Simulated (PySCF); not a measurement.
**C3H5FOSi: core binding energies at several levels of theory**

Aim: compute the core binding energies of C3H5FOSi (`O[SiH2]C#CCF`) at several levels, and see how far they spread and what each costs.

Computed with PySCF 2.14.0, with density-fitted response routines of our own, on a single molecule in the gas phase. Atoms are numbered from 0 throughout.

## 1. The starting structure

11 atoms, charge 0, multiplicity 1; geometry from: PBE0-D3(BJ)/def2-SVP.

Bonds of the start (Å): O0–Si1 1.66, Si1–C2 1.84, C2–C3 1.22, C3–C4 1.46, C4–F5 1.37, O0–H6 0.96, Si1–H7 1.48, Si1–H8 1.49, C4–H9 1.10, C4–H10 1.10.

## 2. Core-electron binding energies: SCAN, X2C

Job settings and geometry (Å):

```
{"job": {"kind": "xps"}, "charge": 0, "multiplicity": 1}
O     -2.616897     1.291045    -0.356755
Si    -2.001607    -0.251545    -0.325436
C     -0.178507    -0.223317    -0.099763
C      1.030065    -0.186173     0.053014
C      2.476071    -0.126378     0.219268
F      2.921516    -1.003514     1.170270
H     -2.428182     1.850168     0.402389
H     -2.336477    -0.848773    -1.641782
H     -2.567787    -1.063050     0.791550
H      2.969755    -0.360240    -0.740210
H      2.770236     0.897314     0.511584
```

Method: delta-SCF UKS SCAN, pcX-2 on the ionised atom, pcseg-1 elsewhere, spin-free X2C.

Launch:

```bash
OMP_NUM_THREADS=1 python probes_run.py task.json out
```

This one command runs all jobs of the session in turn.

What it wrote:

```text
ground state, core basis on atom 0 (O), 144 functions
  cycle   1  E = -582.28806509  |g| = 9.50e-01
  cycle   2  E = -581.79677438  |g| = 1.83e+00
  cycle   3  E = -582.43351411  |g| = 2.60e-01
  cycle   4  E = -582.44591899  |g| = 1.51e-01
  cycle   5  E = -582.44980103  |g| = 9.09e-02
  cycle   6  E = -582.45191461  |g| = 1.47e-02
  cycle   7  E = -582.45195682  |g| = 6.22e-03
  cycle   8  E = -582.45196781  |g| = 2.40e-03
  cycle   9  E = -582.45196632  |g| = 5.03e-04
  cycle  10  E = -582.45196768  |g| = 1.15e-04
  E(ground) = -582.48596206 Eh
hole in O 1s of atom 0
  cycle   1  E = -561.83842739  |g| = 2.22e+00
  cycle   2  E = -559.47472065  |g| = 2.64e+00
  cycle   3  E = -562.16957133  |g| = 9.70e-01
  cycle   4  E = -562.38512574  |g| = 7.24e-01
  cycle   5  E = -562.58024881  |g| = 3.65e-01
  cycle   6  E = -562.64384809  |g| = 1.43e-01
  cycle   7  E = -562.65226334  |g| = 3.70e-02
  cycle   8  E = -562.65292256  |g| = 7.36e-03
  cycle   9  E = -562.65295337  |g| = 2.64e-03
  cycle  10  E = -562.65295669  |g| = 1.23e-03
  cycle  11  E = -562.65295708  |g| = 2.88e-04
  E(ion) = -562.68816553 Eh   <S^2> = 0.7616   hole on atom = 1.000   binding energy = 538.725 eV
ground state, core basis on atom 1 (Si), 155 functions
  cycle   1  E = -582.52072586  |g| = 2.95e-01
  cycle   2  E = -582.51879855  |g| = 1.25e-01
  cycle   3  E = -582.51479604  |g| = 1.77e-01
  cycle   4  E = -582.52098156  |g| = 5.06e-02
  cycle   5  E = -582.52161347  |g| = 1.16e-02
  cycle   6  E = -582.52164399  |g| = 9.33e-04
  cycle   7  E = -582.52164509  |g| = 2.54e-04
  E(ground) = -582.51699929 Eh
hole in Si 1s of atom 1
  cycle   1  E = -513.56273245  |g| = 4.35e+00
  cycle   2  E = -512.62744474  |g| = 2.52e+00
  cycle   3  E = -510.73881786  |g| = 2.28e+00
  cycle   4  E = -514.42753932  |g| = 6.02e-01
  cycle   5  E = -514.45855134  |g| = 5.56e-01
  cycle   6  E = -514.59972030  |g| = 1.51e-01
  cycle   7  E = -514.60969580  |g| = 3.83e-02
  cycle   8  E = -514.61020685  |g| = 2.18e-02
  cycle   9  E = -514.61038522  |g| = 6.11e-03
  cycle  10  E = -514.61039919  |g| = 3.27e-03
  cycle  11  E = -514.61040511  |g| = 7.27e-04
  cycle  12  E = -514.61040500  |g| = 2.89e-04
  E(ion) = -514.61375773 Eh   <S^2> = 0.7522   hole on atom = 1.000   binding energy = 1847.741 eV
hole in Si 2p of atom 1
  cycle   1  E = -578.22480192  |g| = 1.24e+00
  cycle   2  E = -577.62614035  |g| = 1.39e+00
  cycle   3  E = -578.19481073  |g| = 7.68e-01
  cycle   4  E = -578.49410361  |g| = 3.11e-01
  cycle   5  E = -578.53696446  |g| = 1.01e-01
  cycle   6  E = -578.54125880  |g| = 3.82e-02
  cycle   7  E = -578.54199511  |g| = 1.07e-02
  cycle   8  E = -578.54203482  |g| = 4.80e-03
  cycle   9  E = -578.54204549  |g| = 1.57e-03
  cycle  10  E = -578.54204692  |g| = 5.96e-04
  cycle  11  E = -578.54204546  |g| = 3.16e-04
  E(ion) = -578.54784598 Eh   <S^2> = 0.7513   hole on atom = 1.003   binding energy = 108.006 eV
  2p3/2 = 107.769 eV   2p1/2 = 108.394 eV
ground state, core basis on atom 2 (C), 144 functions
  cycle   1  E = -582.42479656  |g| = 6.43e-02
  cycle   2  E = -582.42451545  |g| = 4.88e-02
  cycle   3  E = -582.42443975  |g| = 4.93e-02
  cycle   4  E = -582.42494921  |g| = 1.88e-02
  cycle   5  E = -582.42504369  |g| = 3.29e-03
  cycle   6  E = -582.42504293  |g| = 3.87e-04
  E(ground) = -582.46155602 Eh
hole in C 1s of atom 2
  cycle   1  E = -571.17666194  |g| = 1.51e+00
  cycle   2  E = -569.70851967  |g| = 2.17e+00
  cycle   3  E = -571.53855667  |g| = 6.89e-01
  cycle   4  E = -571.69182302  |g| = 3.80e-01
  cycle   5  E = -571.74767405  |g| = 1.35e-01
  cycle   6  E = -571.75676094  |g| = 6.24e-02
  cycle   7  E = -571.75838929  |g| = 1.92e-02
  cycle   8  E = -571.75873080  |g| = 1.07e-02
  cycle   9  E = -571.75892734  |g| = 7.52e-03
  cycle  10  E = -571.75903967  |g| = 5.87e-03
  cycle  11  E = -571.75908870  |g| = 2.38e-03
  cycle  12  E = -571.75909433  |g| = 7.27e-04
  cycle  13  E = -571.75909557  |g| = 2.42e-04
  E(ion) = -571.79442366 Eh   <S^2> = 0.8440   hole on atom = 1.000   binding energy = 290.267 eV
ground state, core basis on atom 3 (C), 144 functions
  cycle   1  E = -582.42464280  |g| = 6.35e-02
  cycle   2  E = -582.42314344  |g| = 8.10e-02
  cycle   3  E = -582.42402563  |g| = 5.60e-02
  cycle   4  E = -582.42484595  |g| = 9.11e-03
  cycle   5  E = -582.42486368  |g| = 1.60e-03
  cycle   6  E = -582.42486442  |g| = 3.31e-04
  E(ground) = -582.46198707 Eh
hole in C 1s of atom 3
  cycle   1  E = -571.15614534  |g| = 1.51e+00
  cycle   2  E = -567.37809468  |g| = 2.89e+00
  cycle   3  E = -571.31062910  |g| = 9.53e-01
  cycle   4  E = -571.51087901  |g| = 7.09e-01
  cycle   5  E = -571.67597755  |g| = 3.52e-01
  cycle   6  E = -571.73265902  |g| = 8.04e-02
  cycle   7  E = -571.73676972  |g| = 2.17e-02
  cycle   8  E = -571.73730225  |g| = 1.14e-02
  cycle   9  E = -571.73752772  |g| = 8.07e-03
  cycle  10  E = -571.73768544  |g| = 6.48e-03
  cycle  11  E = -571.73776599  |g| = 3.04e-03
  cycle  12  E = -571.73777972  |g| = 1.58e-03
  cycle  13  E = -571.73778491  |g| = 7.26e-04
  cycle  14  E = -571.73778536  |g| = 3.82e-04
  E(ion) = -571.77337332 Eh   <S^2> = 0.8594   hole on atom = 1.000   binding energy = 290.852 eV
ground state, core basis on atom 4 (C), 144 functions
  cycle   1  E = -582.42503590  |g| = 6.02e-02
  cycle   2  E = -582.42435325  |g| = 5.68e-02
  cycle   3  E = -582.42421160  |g| = 5.98e-02
  cycle   4  E = -582.42514170  |g| = 1.21e-02
  cycle   5  E = -582.42517203  |g| = 1.55e-03
  cycle   6  E = -582.42517222  |g| = 3.65e-04
  E(ground) = -582.46066688 Eh
hole in C 1s of atom 4
  cycle   1  E = -571.06572474  |g| = 1.50e+00
  cycle   2  E = -566.71142967  |g| = 3.04e+00
  cycle   3  E = -570.96918182  |g| = 1.12e+00
  cycle   4  E = -571.47653048  |g| = 5.50e-01
  cycle   5  E = -571.55915107  |g| = 3.44e-01
  cycle   6  E = -571.60468789  |g| = 1.39e-01
  cycle   7  E = -571.61451855  |g| = 1.37e-02
  cycle   8  E = -571.61461652  |g| = 7.28e-03
  cycle   9  E = -571.61465238  |g| = 3.92e-03
  cycle  10  E = -571.61466834  |g| = 2.58e-03
  cycle  11  E = -571.61467621  |g| = 1.72e-03
  cycle  12  E = -571.61468385  |g| = 1.02e-03
  cycle  13  E = -571.61468815  |g| = 5.93e-04
  cycle  14  E = -571.61469002  |g| = 3.02e-04
  E(ion) = -571.65053213 Eh   <S^2> = 0.7736   hole on atom = 1.000   binding energy = 294.159 eV
ground state, core basis on atom 5 (F), 144 functions
  cycle   1  E = -582.46624930  |g| = 1.16e-01
  cycle   2  E = -582.46599379  |g| = 5.40e-02
  cycle   3  E = -582.46587451  |g| = 6.20e-02
  cycle   4  E = -582.46639104  |g| = 6.25e-03
  cycle   5  E = -582.46640113  |g| = 2.51e-03
  cycle   6  E = -582.46640288  |g| = 2.59e-04
  E(ground) = -582.50398119 Eh
hole in F 1s of atom 5
  cycle   1  E = -556.11017690  |g| = 2.58e+00
  cycle   2  E = -554.08739785  |g| = 2.64e+00
  cycle   3  E = -555.66121366  |g| = 1.50e+00
  cycle   4  E = -556.81988786  |g| = 6.23e-01
  cycle   5  E = -556.87154227  |g| = 4.95e-01
  cycle   6  E = -556.98925094  |g| = 1.72e-01
  cycle   7  E = -557.00265558  |g| = 4.73e-02
  cycle   8  E = -557.00375422  |g| = 5.31e-03
  cycle   9  E = -557.00376882  |g| = 2.26e-03
  cycle  10  E = -557.00377195  |g| = 1.21e-03
  cycle  11  E = -557.00377256  |g| = 5.55e-04
  cycle  12  E = -557.00377377  |g| = 3.84e-04
  E(ion) = -557.04733536 Eh   <S^2> = 0.7585   hole on atom = 1.000   binding energy = 692.711 eV
```

Wall time 39 s (1 thread of Arm Neoverse V1, shared host); peak memory 0.47 GiB.

The holes in one table. −ε is the ground-state orbital energy:

| hole | stands for | environment | ΔSCF (eV; 2p as the shell's mean) | −ε (eV) | ⟨S²⟩ |
| --- | --- | --- | --- | --- | --- |
| O1s on O0 | O0 | oxygen bonded to Si, H | 538.73 | 516.9 | 0.762 |
| Si1s on Si1 | Si1 | silicon bonded to C, O, 2 H | 1847.74 | 1794.3 | 0.752 |
| Si2p on Si1 | Si1 | silicon bonded to C, O, 2 H | 107.98 | 97.0 | 0.751 |
| C1s on C2 | C2 | alkyne carbon | 290.27 | 273.7 | 0.844 |
| C1s on C3 | C3 | alkyne carbon | 290.85 (doubtful) | 274.3 | 0.859 |
| C1s on C4 | C4 | propargylic sp3 CH2 bonded to F | 294.16 | 276.8 | 0.774 |
| F1s on F5 | F5 | fluorine on an sp3 carbon | 692.71 | 666.8 | 0.759 |

Doubtful: the ion did not converge, its hole moved, or its ⟨S²⟩ is well above 0.75. Rows just under that mark are hardly safer.

With the spin-orbit splitting: Si1 2p3/2 107.77, 2p1/2 108.39 eV. The table gives each 2p level as the mean over the whole 2p shell (two parts 2p3/2, one part 2p1/2), which differs a little from the single hole in the log.

## 3. X-ray photoelectron lines: B3LYP, X2C

The job, as its differences from that of step 2:

```diff
@@ -1,2 +1,2 @@
-{"job": {"kind": "xps"}, "charge": 0, "multiplicity": 1}
+{"job": {"kind": "xps", "xc": "B3LYP"}, "charge": 0, "multiplicity": 1}
 O     -2.616897     1.291045    -0.356755
```

Method: delta-SCF UKS B3LYP, pcX-2 on the ionised atom, pcseg-1 elsewhere, spin-free X2C.

What it wrote:

```text
ground state, core basis on atom 0 (O), 144 functions
  cycle   1  E = -582.44342071  |g| = 9.23e-01
  cycle   2  E = -582.12355899  |g| = 1.59e+00
  cycle   3  E = -582.58830732  |g| = 1.73e-01
  cycle   4  E = -582.59330801  |g| = 1.04e-01
  cycle   5  E = -582.59545745  |g| = 4.80e-02
  cycle   6  E = -582.59600873  |g| = 8.04e-03
  cycle   7  E = -582.59602150  |g| = 2.62e-03
  cycle   8  E = -582.59602263  |g| = 5.88e-04
  cycle   9  E = -582.59602355  |g| = 1.39e-04
  E(ground) = -582.59586750 Eh
hole in O 1s of atom 0
  cycle   1  E = -561.99778715  |g| = 2.23e+00
  cycle   2  E = -560.97772694  |g| = 2.37e+00
  cycle   3  E = -562.66303924  |g| = 5.22e-01
  cycle   4  E = -562.68116524  |g| = 4.68e-01
  cycle   5  E = -562.78881930  |g| = 1.77e-01
  cycle   6  E = -562.80399241  |g| = 4.42e-02
  cycle   7  E = -562.80485189  |g| = 9.21e-03
  cycle   8  E = -562.80488228  |g| = 3.85e-03
  cycle   9  E = -562.80488852  |g| = 1.11e-03
  cycle  10  E = -562.80488880  |g| = 5.62e-04
  cycle  11  E = -562.80488965  |g| = 1.31e-04
  E(ion) = -562.80506206 Eh   <S^2> = 0.7567   hole on atom = 1.000   binding energy = 538.535 eV
ground state, core basis on atom 1 (Si), 155 functions
  cycle   1  E = -582.63905280  |g| = 1.70e-01
  cycle   2  E = -582.63870163  |g| = 7.18e-02
  cycle   3  E = -582.63814291  |g| = 8.02e-02
  cycle   4  E = -582.63942046  |g| = 2.37e-02
  cycle   5  E = -582.63954113  |g| = 7.59e-03
  cycle   6  E = -582.63955198  |g| = 4.41e-04
  E(ground) = -582.63941207 Eh
hole in Si 1s of atom 1
  cycle   1  E = -513.71803859  |g| = 4.39e+00
  cycle   2  E = -513.79400737  |g| = 2.11e+00
  cycle   3  E = -514.12577214  |g| = 1.10e+00
  cycle   4  E = -514.58544571  |g| = 6.21e-01
  cycle   5  E = -514.76951274  |g| = 1.69e-01
  cycle   6  E = -514.78321771  |g| = 4.55e-02
  cycle   7  E = -514.78409179  |g| = 1.50e-02
  cycle   8  E = -514.78417604  |g| = 5.46e-03
  cycle   9  E = -514.78419012  |g| = 8.59e-04
  cycle  10  E = -514.78419057  |g| = 2.56e-04
  E(ion) = -514.78407266 Eh   <S^2> = 0.7516   hole on atom = 1.000   binding energy = 1846.438 eV
hole in Si 2p of atom 1
  cycle   1  E = -578.34991678  |g| = 1.23e+00
  cycle   2  E = -578.16450435  |g| = 1.14e+00
  cycle   3  E = -578.49144014  |g| = 5.82e-01
  cycle   4  E = -578.65450688  |g| = 1.82e-01
  cycle   5  E = -578.66857276  |g| = 6.15e-02
  cycle   6  E = -578.67032133  |g| = 1.87e-02
  cycle   7  E = -578.67048007  |g| = 5.12e-03
  cycle   8  E = -578.67049071  |g| = 1.16e-03
  cycle   9  E = -578.67049124  |g| = 3.82e-04
  E(ion) = -578.67038716 Eh   <S^2> = 0.7516   hole on atom = 1.002   binding energy = 108.003 eV
  2p3/2 = 107.769 eV   2p1/2 = 108.389 eV
ground state, core basis on atom 2 (C), 144 functions
  cycle   1  E = -582.56924028  |g| = 5.00e-02
  cycle   2  E = -582.56865796  |g| = 5.71e-02
  cycle   3  E = -582.56919504  |g| = 3.28e-02
  cycle   4  E = -582.56944126  |g| = 9.44e-03
  cycle   5  E = -582.56946098  |g| = 1.60e-03
  cycle   6  E = -582.56946208  |g| = 2.00e-04
  E(ground) = -582.56880649 Eh
hole in C 1s of atom 2
  cycle   1  E = -571.32619890  |g| = 1.52e+00
  cycle   2  E = -570.29757139  |g| = 2.01e+00
  cycle   3  E = -571.70676272  |g| = 6.50e-01
  cycle   4  E = -571.84328184  |g| = 3.27e-01
  cycle   5  E = -571.89446936  |g| = 7.65e-02
  cycle   6  E = -571.89708187  |g| = 2.58e-02
  cycle   7  E = -571.89733800  |g| = 7.24e-03
  cycle   8  E = -571.89739858  |g| = 4.14e-03
  cycle   9  E = -571.89743413  |g| = 2.41e-03
  cycle  10  E = -571.89744988  |g| = 1.90e-03
  cycle  11  E = -571.89745228  |g| = 3.48e-04
  E(ion) = -571.89680505 Eh   <S^2> = 0.7827   hole on atom = 1.000   binding energy = 290.400 eV
ground state, core basis on atom 3 (C), 144 functions
  cycle   1  E = -582.56927786  |g| = 5.01e-02
  cycle   2  E = -582.56825134  |g| = 7.05e-02
  cycle   3  E = -582.56928315  |g| = 2.81e-02
  cycle   4  E = -582.56948118  |g| = 4.20e-03
  cycle   5  E = -582.56948534  |g| = 5.90e-04
  cycle   6  E = -582.56948532  |g| = 1.32e-04
  E(ground) = -582.56891942 Eh
hole in C 1s of atom 3
  cycle   1  E = -571.30488807  |g| = 1.52e+00
  cycle   2  E = -569.76801920  |g| = 2.24e+00
  cycle   3  E = -571.74724551  |g| = 5.27e-01
  cycle   4  E = -571.82262087  |g| = 3.72e-01
  cycle   5  E = -571.87053885  |g| = 9.64e-02
  cycle   6  E = -571.87446703  |g| = 3.06e-02
  cycle   7  E = -571.87491297  |g| = 1.13e-02
  cycle   8  E = -571.87502571  |g| = 4.35e-03
  cycle   9  E = -571.87506041  |g| = 3.08e-03
  cycle  10  E = -571.87508464  |g| = 1.70e-03
  cycle  11  E = -571.87508970  |g| = 2.47e-04
  E(ion) = -571.87453018 Eh   <S^2> = 0.7860   hole on atom = 1.000   binding energy = 291.009 eV
ground state, core basis on atom 4 (C), 144 functions
  cycle   1  E = -582.56903332  |g| = 4.72e-02
  cycle   2  E = -582.56893738  |g| = 3.52e-02
  cycle   3  E = -582.56909556  |g| = 1.82e-02
  cycle   4  E = -582.56914617  |g| = 5.81e-03
  cycle   5  E = -582.56915345  |g| = 1.56e-03
  cycle   6  E = -582.56915471  |g| = 1.24e-04
  E(ground) = -582.56855064 Eh
hole in C 1s of atom 4
  cycle   1  E = -571.21415531  |g| = 1.50e+00
  cycle   2  E = -567.91068656  |g| = 2.64e+00
  cycle   3  E = -571.24379040  |g| = 1.04e+00
  cycle   4  E = -571.68157200  |g| = 4.20e-01
  cycle   5  E = -571.73144942  |g| = 2.22e-01
  cycle   6  E = -571.75019844  |g| = 1.23e-01
  cycle   7  E = -571.75683731  |g| = 1.31e-02
  cycle   8  E = -571.75690518  |g| = 5.25e-03
  cycle   9  E = -571.75691723  |g| = 2.07e-03
  cycle  10  E = -571.75691839  |g| = 8.19e-04
  cycle  11  E = -571.75691949  |g| = 4.04e-04
  E(ion) = -571.75632304 Eh   <S^2> = 0.7606   hole on atom = 1.000   binding energy = 294.216 eV
ground state, core basis on atom 5 (F), 144 functions
  cycle   1  E = -582.61647625  |g| = 8.36e-02
  cycle   2  E = -582.61624608  |g| = 5.33e-02
  cycle   3  E = -582.61642567  |g| = 3.92e-02
  cycle   4  E = -582.61663300  |g| = 6.54e-03
  cycle   5  E = -582.61664296  |g| = 8.32e-04
  cycle   6  E = -582.61664323  |g| = 1.35e-04
  E(ground) = -582.61597715 Eh
hole in F 1s of atom 5
  cycle   1  E = -556.27083939  |g| = 2.59e+00
  cycle   2  E = -555.03555252  |g| = 2.54e+00
  cycle   3  E = -556.56904071  |g| = 1.04e+00
  cycle   4  E = -556.97878594  |g| = 6.34e-01
  cycle   5  E = -557.13649000  |g| = 2.66e-01
  cycle   6  E = -557.16742487  |g| = 9.40e-02
  cycle   7  E = -557.17083231  |g| = 3.05e-02
  cycle   8  E = -557.17119893  |g| = 3.60e-03
  cycle   9  E = -557.17120601  |g| = 1.54e-03
  cycle  10  E = -557.17120830  |g| = 3.99e-04
  E(ion) = -557.17048890 Eh   <S^2> = 0.7554   hole on atom = 1.000   binding energy = 692.407 eV
```

Wall time 51 s (1 thread of Arm Neoverse V1, shared host); peak memory 0.56 GiB.

The holes in one table. −ε is the ground-state orbital energy:

| hole | stands for | environment | ΔSCF (eV; 2p as the shell's mean) | −ε (eV) | ⟨S²⟩ |
| --- | --- | --- | --- | --- | --- |
| O1s on O0 | O0 | oxygen bonded to Si, H | 538.54 | 521.1 | 0.757 |
| Si1s on Si1 | Si1 | silicon bonded to C, O, 2 H | 1846.44 | 1803.8 | 0.752 |
| Si2p on Si1 | Si1 | silicon bonded to C, O, 2 H | 107.98 | 99.6 | 0.752 |
| C1s on C2 | C2 | alkyne carbon | 290.40 | 277.0 | 0.783 |
| C1s on C3 | C3 | alkyne carbon | 291.01 | 277.6 | 0.786 |
| C1s on C4 | C4 | propargylic sp3 CH2 bonded to F | 294.22 | 280.1 | 0.761 |
| F1s on F5 | F5 | fluorine on an sp3 carbon | 692.41 | 672.2 | 0.755 |

With the spin-orbit splitting: Si1 2p3/2 107.77, 2p1/2 108.39 eV. The table gives each 2p level as the mean over the whole 2p shell (two parts 2p3/2, one part 2p1/2), which differs a little from the single hole in the log.

(Part 1 of 4 ends here.)
